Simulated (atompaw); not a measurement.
# A PAW (atompaw) potential for Zn, from input to tests

Do these settings give a usable potential? It is generated, then checked for scattering, ghosts and hardness.

Program: atompaw 4.2.0.5. Reference atom: LDA (PW92), scalar-relativistic, spherical and spin-unpolarised. All values are calculated.

### 1 Starting point

Typed settings, in words:

```
element                 : zinc (Zn, Z = 30)
type                    : PAW
frozen core             : [Ne] 3s2
valence charge          : 18
reference configuration : 3p6 3d10 4s1 4p1
partial waves           : 4s (bound): rc 2.15 bohr; 4s channel at 0.85 Ry: rc 2.15 bohr; 3p (bound): rc 0.90 bohr; 4p (bound): rc 2.15 bohr; 3d (bound): rc 1.50 bohr; 3d channel at -0.6 Ry: rc 1.50 bohr
local potential         : ultrasoft scheme with l = 3 at -0.5 Ry, radius 1.80 bohr
core correction         : smooth core density matched at 1.35 bohr
augmentation charge     : besselshape compensation charge, radius 1.90 bohr; PAW radius 2.15 bohr; waves and projectors: custom rrkj gramschmidtortho
```

The outer shells as boxes (Hund's rule for the drawing; the calculation is spin-unpolarised):

```
[Ne] core
3s [↑↓]
3p [↑↓][↑↓][↑↓]
3d [↑↓][↑↓][↑↓][↑↓][↑↓]
4s [↑ ]
4p [↑ ][  ][  ]
```

The nodes and maxima of the atom's own shells, from an earlier all-electron run, set the scale for the radii.

All-electron outer shells of the reference configuration (LDA (PW92), scalar-relativistic, ld1.x):

```
shell  level (eV)  outermost node (bohr)  outermost maximum (bohr)
   2p    -1005.57                      –                      0.15
   3s     -130.84                   0.28                      0.59
   3p      -85.48                   0.25                      0.59
   3d      -12.60                      –                      0.56
   4s       -7.64                   0.85                      2.04
   4p       -2.25                   0.92                      2.85
```

### 2 Generating the potential

Contents of Zn.input:

```
Zn 30
LDA-PW scalarrelativistic loggrid 1500 logderivrange -8 5 326
4 4 3 0 0 0
4 0 1
4 1 1
0 0 0
c
c
c
v
c
v
v
v
2
2.15 1.90 1.80 1.35
y
0.85
n
n
y
-0.6
n
custom rrkj gramschmidtortho besselshape
3 -0.5 ultrasoft
2.15
2.15
0.90
2.15
1.50
1.50
PWSCFOUT
UPFDX 0.0125d0 UPFXMIN -7.d0 UPFZMESH 30.d0
END
```

On the command line:

```console
atompaw < Zn.input > Zn.log
```

What the program wrote to the file Zn (summary file):

```text
 Completed calculations for Zn (AE)

 Exchange-correlation type: LDA, Perdew-Wang correlation

 Radial integration grid is logarithmic 
 r0 =   2.7940573E-04 h =   8.3821719E-03   n =      1500 rmax =   8.0000000E+01

 Scalar relativistic calculation

 AEatom converged in  46 iterations
   nz     =  30.00
   delta  =       1.925252304857E-17

 All Electron Orbital energies:         
  n  l      occupancy      energy
  1  0      2.0000000E+00 -6.9893009E+02
  2  0      2.0000000E+00 -8.5132089E+01
  3  0      2.0000000E+00 -9.6168852E+00
  4  0      1.0000000E+00 -5.6160311E-01
  2  1      6.0000000E+00 -7.3907867E+01
  3  1      6.0000000E+00 -6.2830418E+00
  4  1      1.0000000E+00 -1.6565296E-01
  3  2      1.0000000E+01 -9.2594965E-01

 Total energy
   Total                    :    -3586.25949141545971

 ---
 Completed calculations for Zn (SC)

 Exchange-correlation type: LDA, Perdew-Wang correlation

 Radial integration grid is logarithmic 
 r0 =   2.7940573E-04 h =   8.3821719E-03   n =      1500 rmax =   8.0000000E+01

 Scalar relativistic calculation

 SCatom converged in   1 iterations
   nz     =  30.00
   delta  =       2.476617977703E-18

 Valence Electron Orbital energies:         
  n  l      occupancy      energy
   4  0      1.0000000E+00 -5.6160311E-01
   3  1      6.0000000E+00 -6.2830418E+00
   4  1      1.0000000E+00 -1.6565296E-01
   3  2      1.0000000E+01 -9.2594965E-01

 Total energy
   Total                    :    -3586.25949141494266
   Valence                  :     -446.25265450792119

 PAW parameters: 
       lmax =            2
         rc =    2.1580058091843526     
        irc =         1069
   rc_shape =    1.9030057937428373     
    rc_vloc =    1.8096510347089678     
    rc_core =    1.3608224614126316     
   Vloc: Non norm-conserving form with l= 3;e=  -5.0000E-01
   Projector type: RRKJ pseudization + Gram-Schmidt ortho.
   Bessel compensation charge shape zeroed at   1.9030E+00

 Number of basis functions     6
 No.   n  nodes  l      Energy         Cp coeff         Occ
  1    4    3    0   -0.5616031E+00  0.1000000E+01  0.1000000E+01
  2  999    4    0    0.8500000E+00  0.1250434E-01  0.0000000E+00
  3    3    1    1   -0.6283042E+01  0.1000000E+01  0.6000000E+01
  4    4    2    1   -0.1656530E+00  0.8250841E+00  0.1000000E+01
  5    3    0    2   -0.9259497E+00  0.1000000E+01  0.1000000E+02
  6  999    1    2   -0.6000000E+00  0.8844824E-03  0.0000000E+00

 Eigenvalues of overlap operator (in the basis of projectors):
    1        8.66622221E-02
    2        6.07373075E-01
    3        1.37281869E+00
    4        1.49104567E+00
    5        3.76432678E+01
    6        5.83627043E+01

 Orbital leakage outside PAW augmentation regions
   orb  is_core?  %out_of_sphere
   1 0    T           0.00
   2 0    T           0.00
   3 0    T           0.02
   4 0    F          59.88
   2 1    T           0.00
   3 1    F           0.08
   4 1    F          85.39
   3 2    F           3.26

 Summary of PAW energies
   Total valence energy     :   -446.25006511675110
   Smooth energy            :     81.99641358616933
   One center               :   -528.24647870292040
   Smooth kinetic           :    104.36933284910938
   Vloc energy              :     -6.87652084408467
   Smooth exch-corr         :    -19.28364857627246
   One-center xc            :   -118.10482010483692
```

Wall time 6.1 s (1 thread of Intel Xeon 6975P-C, shared host).

Partial waves on a coarse radial grid (AE all-electron, PS pseudo):

| r (bohr) | 4p AE | 4p PS |
| --- | --- | --- |
| 0.083 | 0.0965 | 0.0016 |
| 0.165 | 0.0878 | 0.0062 |
| 0.248 | -0.0051 | 0.0139 |
| 0.331 | -0.0997 | 0.0246 |
| 0.413 | -0.1604 | 0.0378 |
| 0.496 | -0.1842 | 0.0536 |
| 0.579 | -0.1771 | 0.0718 |
| 0.662 | -0.1484 | 0.0918 |
| 0.744 | -0.1071 | 0.1133 |
| 0.827 | -0.0580 | 0.1364 |
| 0.910 | -0.0059 | 0.1605 |
| 0.992 | 0.0460 | 0.1850 |
| 1.075 | 0.0970 | 0.2103 |
| 1.158 | 0.1456 | 0.2357 |
| 1.240 | 0.1906 | 0.2607 |
| 1.323 | 0.2327 | 0.2857 |
| 1.406 | 0.2714 | 0.3102 |
| 1.488 | 0.3061 | 0.3336 |
| 1.571 | 0.3379 | 0.3564 |
| 1.654 | 0.3666 | 0.3783 |
| 1.737 | 0.3921 | 0.3989 |
| 1.819 | 0.4144 | 0.4180 |
| 1.902 | 0.4344 | 0.4360 |
| 1.985 | 0.4518 | 0.4523 |
| 2.067 | 0.4668 | 0.4669 |
| 2.150 | 0.4798 | 0.4798 |

### 3 Scattering by logarithmic derivatives

Taken from the files of the generation run. The phase is arctan(r·u′/u) with u = r·R, unwrapped, with energies in Ry. A pole is an energy at which the radial function vanishes at the test radius. The pseudo phase is shifted by a multiple of π to meet the all-electron one at the reference energy. Levels narrower than the energy grid can be missing from the poles. The last column is the largest difference on the grid between −1 and +1 Ry.

| channel | radius (bohr) | reference (Ry) | poles AE | poles PS | window around the reference with phases within 0.05 rad (Ry) | largest difference near zero (rad) |
| --- | --- | --- | --- | --- | --- | --- |
| s | 2.16 | -0.56 | 2.22 | 2.22 | below 4.8 | 0.000 |
| p | 2.16 | -0.17 | -6.25, 3.56 | -6.25, 3.22 | below 4.4 | 0.015 |
| d | 2.16 | -0.93 | -0.77 | -0.77 | the whole range | 0.000 |

Phases (rad) along the scan:

| E (Ry) | p AE | p PS | s AE | s PS |
| --- | --- | --- | --- | --- |
| -8.00 | 1.396 | 1.395 | 1.393 | 1.392 |
| -7.52 | 1.389 | 1.387 | 1.386 | 1.385 |
| -7.04 | 1.379 | 1.377 | 1.379 | 1.378 |
| -6.56 | 1.355 | 1.353 | 1.370 | 1.369 |
| -6.08 | -1.738 | -1.739 | 1.360 | 1.359 |
| -5.60 | -1.769 | -1.770 | 1.348 | 1.347 |
| -5.12 | -1.783 | -1.785 | 1.334 | 1.334 |
| -4.64 | -1.798 | -1.799 | 1.318 | 1.317 |
| -4.16 | -1.813 | -1.815 | 1.297 | 1.297 |
| -3.68 | -1.832 | -1.834 | 1.271 | 1.271 |
| -3.20 | -1.854 | -1.857 | 1.237 | 1.236 |
| -2.72 | -1.883 | -1.885 | 1.189 | 1.188 |
| -2.24 | -1.921 | -1.924 | 1.117 | 1.116 |
| -1.76 | -1.974 | -1.977 | 0.996 | 0.996 |
| -1.28 | -2.054 | -2.056 | 0.760 | 0.760 |
| -0.80 | -2.187 | -2.189 | 0.227 | 0.227 |
| -0.32 | -2.443 | -2.443 | -0.601 | -0.601 |
| 0.16 | -2.981 | -2.983 | -1.093 | -1.093 |
| 0.64 | -3.735 | -3.747 | -1.314 | -1.314 |
| 1.12 | -4.195 | -4.212 | -1.431 | -1.431 |
| 1.60 | -4.415 | -4.434 | -1.505 | -1.505 |
| 2.08 | -4.536 | -4.556 | -1.558 | -1.558 |
| 2.56 | -4.612 | -4.636 | -1.599 | -1.600 |
| 3.04 | -4.667 | -4.694 | -1.636 | -1.638 |
| 3.52 | -4.709 | -4.742 | -1.670 | -1.675 |
| 4.00 | -4.745 | -4.786 | -1.705 | -1.716 |
| 4.48 | -4.778 | -4.830 | -1.744 | -1.770 |
| 4.96 | -4.810 | -4.880 | -1.790 | -1.871 |

### 4 Cutoff and ghost test in a Bessel basis

A separate test, outside the generator: the pseudo-atom's Hamiltonian at the reference potential is diagonalised in spherical Bessel functions j_l(qr) that vanish at 20 bohr, with q² up to the cutoff.

All-electron valence levels (Ry): 4s -0.5616, 3p -6.2830, 4p -0.1657, 3d -0.9259. The lowest levels of each channel (Ry) by cutoff; the last column sums, over occupied levels, occupation times the distance from the level at 400 Ry. A positive value at high cutoff is not a bound level.

| cutoff (Ry) | s #1 | p #1 | p #2 | d #1 | f #1 | Σ f·Δε (mRy) |
| --- | --- | --- | --- | --- | --- | --- |
| 8 | -0.5615 | -0.1656 | 0.0236 | 0.0384 | 0.0976 | 46347.0 |
| 21 | -0.5616 | -0.8892 | -0.1657 | -0.2321 | 0.0976 | 39301.2 |
| 45 | -0.5616 | -5.7192 | -0.1657 | -0.9244 | 0.0976 | 3398.2 |
| 80 | -0.5616 | -6.2668 | -0.1657 | -0.9259 | 0.0976 | 97.5 |
| 110 | -0.5616 | -6.2817 | -0.1657 | -0.9259 | 0.0976 | 8.0 |
| 140 | -0.5616 | -6.2820 | -0.1657 | -0.9260 | 0.0976 | 5.7 |
| 200 | -0.5616 | -6.2828 | -0.1657 | -0.9260 | 0.0976 | 0.6 |
| 260 | -0.5616 | -6.2829 | -0.1657 | -0.9260 | 0.0976 | 0.3 |
| 400 | -0.5616 | -6.2829 | -0.1657 | -0.9260 | 0.0976 | 0.0 |

The sum stays within 10 mRy from 110 Ry and within 1 mRy from 200 Ry. The sum leaves out empty levels, which can need more. Ghost test: no level below the all-electron spectrum of its channel (s, p, d, f tested).

### 5 Results

| quantity | value |
| --- | --- |
| cutoffs for 10 and 1 mRy, occupied levels | 110 Ry and 200 Ry |
| bound ghosts | none found |
| largest phase difference near zero energy, channels read | 0.015 rad |
| lowest eigenvalue of the overlap (Bessel basis) | 0.381 (s) |
| share of valence orbitals outside the PAW sphere | 4s 60 %, 3p 0 %, 4p 85 %, 3d 3 % |
| UPF file | written |

It counts as hard, with 110 Ry needed at the looser tolerance. The slowest occupied level is 3p: taken alone it needs 140 Ry to come within 1 mRy, against 50 Ry for 3d. No bound ghost shows below the valence levels. Near zero energy the phases of the channels with partial waves agree within 0.015 rad.
